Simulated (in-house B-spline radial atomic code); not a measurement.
# Fr⁷¹⁺: excited configurations

Aim: the energies of several excited configurations of Fr⁷¹⁺ above a reference configuration, each from its own self-consistent run.

Program: in-house B-spline radial atomic code version 1. Level of theory: Dirac-Hartree-Fock, average of configuration, Fermi nucleus, basis-set limit. These are calculated values, not measurements, unless marked.

## 1. The atom as given

| Quantity | Value |
| --- | --- |
| element | francium (Z = 87) |
| charge | +71 |
| electrons | 16 |
| configuration | [Ne] 3s2 3p4 |
| Hamiltonian | Dirac-Coulomb |
| nucleus | Fermi, rms radius 5.695 fm |

Outer shells as boxes (Hund's rule):

[Ne] 3s2 3p4
```
[Ne] core
3s [↑↓]
3p [↑↓][↑ ][↑ ]
```

The boxes draw the filling by Hund's rule, which heavy ions in jj coupling don't follow; these runs average over all states of the configuration.

The run's settings:

```ini
Z = 87
electrons = 16.0
configuration = [Ne] 3s2 3p4
hamiltonian = dirac
method = hf
spin_polarised = False
nucleus = fermi
rms_radius = 5.6951
mass_number = 223
atomic_mass = 223.019734241
speed_of_light = 137.035999084
```

From the earlier run of the reference: total energy -18098.900536 hartree. Levels, eight at most:

```csv
orbital,occupation,energy (eV),<r> (bohr)
1s1/2,2,-108077.4,0.01480
2s1/2,2,-24771.9,0.06080
2p1/2,2,-24097.2,0.04963
2p3/2,4,-21123.0,0.05884
3s1/2,2,-9854.38,0.1495
3p1/2,1.33333,-9604.94,0.1398
3p3/2,2.66667,-8814.41,0.1536
```

## 2. Run with [He] 2s2 2p5 3s2 3p4 5g1

Changes to the settings of step 1:

```diff
@@ -2,3 +2,3 @@
 electrons = 16.0
-configuration = [Ne] 3s2 3p4
+configuration = [He] 2s2 2p5 3s2 3p4 5g1
 hamiltonian = dirac
```

Results of the run (chosen fields of its result record, rounded):

```text
{
  "status": "converged",
  "scf [iteration, energy, orbital gradient]": [
    [1, -17335.9338868, 16.3],
    [2, -17390.7642008, 0.418],
    [3, -17390.8079855, 0.202],
    [4, -17390.8182376, 0.0978],
    [5, -17390.8213734, 0.00323],
    [6, -17390.8213766, 8.44e-06],
    [7, -17390.8213766, 6.12e-08]
  ],
  "energy [hartree]": {"total": -17390.8213766, "kinetic": 21637.649459, "nuclear": -40281.0829908, "coulomb": 1427.79695992, "exact_exchange": -175.184804722},
  "breit [hartree]": {"gaunt": 25.44072, "retardation": -2.292544, "frequency_dependence": -0.5914274},
  "qed [hartree]": {"self_energy": 26.28094, "uehling": -6.105255, "wichmann_kroll": 0.3034949},
  "recoil [hartree]": 0.03121077,
  "total_with_corrections [hartree]": -17347.7542356,
  "orbitals [hartree, bohr; first row names the columns]": [
    ["name", "occ", "eps", "<r>"],
    ["1s1/2", 2.0, -3989.8078, 0.014788],
    ["2s1/2", 2.0, -920.96308, 0.060572],
    ["2p1/2", 1.6667, -898.53477, 0.049286],
    ["2p3/2", 3.3333, -788.21293, 0.058385],
    ["3s1/2", 2.0, -366.8771, 0.14843],
    ["3p1/2", 1.3333, -358.18128, 0.13866],
    ["3p3/2", 2.6667, -328.54212, 0.15241],
    ["5g7/2", 0.44444, -104.45472, 0.37659],
    ["5g9/2", 0.55556, -104.16081, 0.37841]
  ],
  "sum_r [bohr^k]": {"-1": 463.0949, "1": 1.693258, "2": 0.3362112},
  "energy_minus_base [hartree]": 708.07916,
  "energy_minus_base_with_corrections [hartree]": 705.999616
}
```

Wall time 0.36 s (1 thread, shared host).

energy_minus_base is the energy less that of the reference run.

## 3. Configuration [Ne] 3s1 3p4 5p1

Changes to the settings of step 2:

```diff
@@ -2,3 +2,3 @@
 electrons = 16.0
-configuration = [He] 2s2 2p5 3s2 3p4 5g1
+configuration = [Ne] 3s1 3p4 5p1
 hamiltonian = dirac
```

Main fields:

```text
{
  "status": "converged",
  "scf [iteration, energy, orbital gradient]": [
    [1, -17794.5551961, 18.0],
    [2, -17849.6833113, 0.628],
    [3, -17849.7626034, 0.301],
    [4, -17849.780764, 0.144],
    [5, -17849.7861425, 0.00645],
    [6, -17849.7861527, 6.02e-06],
    [7, -17849.7861527, 1.81e-08]
  ],
  "energy [hartree]": {"total": -17849.7861528, "kinetic": 22123.3005481, "nuclear": -41309.9469543, "coulomb": 1525.54808696, "exact_exchange": -188.687833494},
  "breit [hartree]": {"gaunt": 27.39566, "retardation": -2.534998, "frequency_dependence": -0.6999547},
  "qed [hartree]": {"self_energy": 25.99678, "uehling": -6.011964, "wichmann_kroll": 0.2993562},
  "recoil [hartree]": 0.03067932,
  "total_with_corrections [hartree]": -17805.3105899,
  "orbitals [hartree, bohr; first row names the columns]": [
    ["name", "occ", "eps", "<r>"],
    ["1s1/2", 2.0, -3977.4408, 0.014796],
    ["2s1/2", 2.0, -914.74685, 0.06081],
    ["2p1/2", 2.0, -890.40213, 0.049596],
    ["2p3/2", 4.0, -780.91772, 0.058791],
    ["3s1/2", 1.0, -365.542, 0.14906],
    ["3p1/2", 1.3333, -355.91188, 0.13933],
    ["3p3/2", 2.6667, -326.62026, 0.15312],
    ["5p1/2", 0.33333, -116.75671, 0.44812],
    ["5p3/2", 0.66667, -111.11701, 0.47173]
  ],
  "sum_r [bohr^k]": {"-1": 474.9193, "1": 1.692583, "2": 0.4034244},
  "energy_minus_base [hartree]": 249.114383,
  "energy_minus_base_with_corrections [hartree]": 248.443261
}
```

It took 0.25 s on 1 thread, shared host.

## 4. [Ne] 3s2 3p3 7f1

Changes to the settings of step 3:

```diff
@@ -2,3 +2,3 @@
 electrons = 16.0
-configuration = [Ne] 3s1 3p4 5p1
+configuration = [Ne] 3s2 3p3 7f1
 hamiltonian = dirac
```

Main fields:

```text
{
  "status": "converged",
  "scf [iteration, energy, orbital gradient]": [
    [1, -17763.1959833, 17.7],
    [2, -17818.9103011, 0.63],
    [3, -17818.9825374, 0.302],
    [4, -17818.9991711, 0.145],
    [5, -17819.0041339, 0.00607],
    [6, -17819.0041422, 8.18e-06],
    [7, -17819.0041422, 4.88e-08]
  ],
  "energy [hartree]": {"total": -17819.0041422, "kinetic": 22140.5306954, "nuclear": -41274.3416796, "coulomb": 1506.56412661, "exact_exchange": -191.757284546},
  "breit [hartree]": {"gaunt": 27.17025, "retardation": -2.477447, "frequency_dependence": -0.6653836},
  "qed [hartree]": {"self_energy": 26.37243, "uehling": -6.108484, "wichmann_kroll": 0.3038357},
  "recoil [hartree]": 0.03119607,
  "total_with_corrections [hartree]": -17774.3777415,
  "orbitals [hartree, bohr; first row names the columns]": [
    ["name", "occ", "eps", "<r>"],
    ["1s1/2", 2.0, -3979.2949, 0.014794],
    ["2s1/2", 2.0, -916.45762, 0.060747],
    ["2p1/2", 2.0, -891.87391, 0.049588],
    ["2p3/2", 4.0, -782.34513, 0.058779],
    ["3s1/2", 2.0, -366.0421, 0.14909],
    ["3p1/2", 1.0, -357.43886, 0.13929],
    ["3p3/2", 2.0, -328.18125, 0.15302],
    ["7f5/2", 0.42857, -53.793241, 0.919],
    ["7f7/2", 0.57143, -53.592026, 0.92294]
  ],
  "sum_r [bohr^k]": {"-1": 474.5117, "1": 2.150123, "2": 1.120069},
  "energy_minus_base [hartree]": 279.896394,
  "energy_minus_base_with_corrections [hartree]": 279.37611
}
```

It took 0.33 s on 1 thread, shared host.

## 5. [Ne] 3s1 3p4 7d1

Changes to the settings of step 4:

```diff
@@ -2,3 +2,3 @@
 electrons = 16.0
-configuration = [Ne] 3s2 3p3 7f1
+configuration = [Ne] 3s1 3p4 7d1
 hamiltonian = dirac
```

Main fields:

```text
{
  "status": "converged",
  "scf [iteration, energy, orbital gradient]": [
    [1, -17735.7943801, 17.9],
    [2, -17791.2529973, 0.622],
    [3, -17791.329929, 0.298],
    [4, -17791.3475793, 0.142],
    [5, -17791.3528194, 0.00629],
    [6, -17791.352829, 7.06e-06],
    [7, -17791.352829, 1.78e-08]
  ],
  "energy [hartree]": {"total": -17791.352829, "kinetic": 22056.2912025, "nuclear": -41164.4477438, "coulomb": 1505.20513002, "exact_exchange": -188.401417768},
  "breit [hartree]": {"gaunt": 27.3016, "retardation": -2.519059, "frequency_dependence": -0.6956391},
  "qed [hartree]": {"self_energy": 25.98582, "uehling": -6.011176, "wichmann_kroll": 0.2993018},
  "recoil [hartree]": 0.03061452,
  "total_with_corrections [hartree]": -17746.9613609,
  "orbitals [hartree, bohr; first row names the columns]": [
    ["name", "occ", "eps", "<r>"],
    ["1s1/2", 2.0, -3979.0357, 0.014795],
    ["2s1/2", 2.0, -916.11525, 0.060803],
    ["2p1/2", 2.0, -891.80399, 0.049591],
    ["2p3/2", 4.0, -782.28561, 0.058784],
    ["3s1/2", 1.0, -366.71818, 0.14901],
    ["3p1/2", 1.3333, -357.09615, 0.13929],
    ["3p3/2", 2.6667, -327.78276, 0.15308],
    ["7d3/2", 0.4, -54.845593, 0.94179],
    ["7d5/2", 0.6, -54.374786, 0.95045]
  ],
  "sum_r [bohr^k]": {"-1": 473.2469, "1": 2.17546, "2": 1.169642},
  "energy_minus_base [hartree]": 307.547707,
  "energy_minus_base_with_corrections [hartree]": 306.79249
}
```

Run time: 0.35 s. Hardware: 1 thread, shared host.

## 6. [He] 2s2 2p5 3s2 3p5

Changes to the settings of step 5:

```diff
@@ -2,3 +2,3 @@
 electrons = 16.0
-configuration = [Ne] 3s1 3p4 7d1
+configuration = [He] 2s2 2p5 3s2 3p5
 hamiltonian = dirac
```

Main fields:

```text
{
  "status": "converged",
  "scf [iteration, energy, orbital gradient]": [
    [1, -17568.316158, 66.2],
    [2, -17587.6387537, 11.2],
    [3, -17621.944775, 3.82],
    [4, -17622.3769705, 2.12],
    [5, -17622.5960296, 0.354],
    [6, -17622.6149516, 0.184],
    [7, -17622.6173391, 0.0465],
    [8, -17622.6175541, 0.00774],
    [9, -17622.6175601, 0.00132],
    [10, -17622.6175605, 0.00027],
    [11, -17622.6175605, 5.1e-05],
    [12, -17622.6175605, 8.65e-06],
    [13, -17622.6175605, 1.63e-06],
    [14, -17622.6175605, 4.17e-07]
  ],
  "energy [hartree]": {"total": -17622.6175605, "kinetic": 21911.0506069, "nuclear": -40847.8300218, "coulomb": 1497.55610249, "exact_exchange": -183.394248118},
  "breit [hartree]": {"gaunt": 26.00358, "retardation": -2.384766, "frequency_dependence": -0.610063},
  "qed [hartree]": {"self_energy": 26.2481, "uehling": -6.107511, "wichmann_kroll": 0.3036855},
  "recoil [hartree]": 0.03118991,
  "total_with_corrections [hartree]": -17579.1333431,
  "orbitals [hartree, bohr; first row names the columns]": [
    ["name", "occ", "eps", "<r>"],
    ["1s1/2", 2.0, -3983.6562, 0.01479],
    ["2s1/2", 2.0, -916.24502, 0.060626],
    ["2p1/2", 1.6667, -846.94114, 0.046366],
    ["2p3/2", 3.3333, -737.65335, 0.0553],
    ["3s1/2", 2.0, -364.40886, 0.14887],
    ["3p1/2", 1.6667, -402.05487, 0.14208],
    ["3p3/2", 3.3333, -371.79934, 0.1561]
  ],
  "sum_r [bohr^k]": {"-1": 469.6092, "1": 1.467299, "2": 0.2071039},
  "energy_minus_base [hartree]": 476.282976,
  "energy_minus_base_with_corrections [hartree]": 474.620508
}
```

It took 0.35 s on 1 thread, shared host.

## 7. The excitation energies

| net move | configuration | energy above the reference (eV) | with Breit, QED, recoil (eV) | largest <r> (bohr) |
| --- | --- | --- | --- | --- |
| 3s → 5p | [Ne] 3s1 3p4 5p1 | 6778.75 | 6760.49 | 0.472 |
| 3p → 7f | [Ne] 3s2 3p3 7f1 | 7616.37 | 7602.21 | 0.923 |
| 3s → 7d | [Ne] 3s1 3p4 7d1 | 8368.80 | 8348.25 | 0.950 |
| 2p → 3p | [He] 2s2 2p5 3s2 3p5 | 12960.3 | 12915.1 | 0.156 |
| 2p → 5g | [He] 2s2 2p5 3s2 3p4 5g1 | 19267.8 | 19211.2 | 0.378 |

Quantum defects of the promoted electron, δ = n − ζ/√(−2ε) with ζ = 72 and ε its orbital energy in hartree:

| promotion | δ |
| --- | --- |
| 3s → 5p | 0.211 |
| 3p → 7f | 0.051 |
| 3s → 7d | 0.108 |
| 2p → 5g | 0.015 |

The energies run from 6778.75 eV (3s → 5p) to 19267.8 eV (2p → 5g). 2 of them lie more than 2 % above the ionisation threshold that Koopmans' theorem gives (8814.41 eV), where such states can decay by emitting an electron. Of those tabulated, the defect is largest for 5p (0.21) and least for 5g (0.01); at this charge much of the defect is relativistic. Two partly filled shells share a symmetry and can mix in the average, which may lower the energy, for: 3s → 5p; 2p → 3p; 2p → 5g. These are averages over configurations, without correlation, not spectroscopic levels.
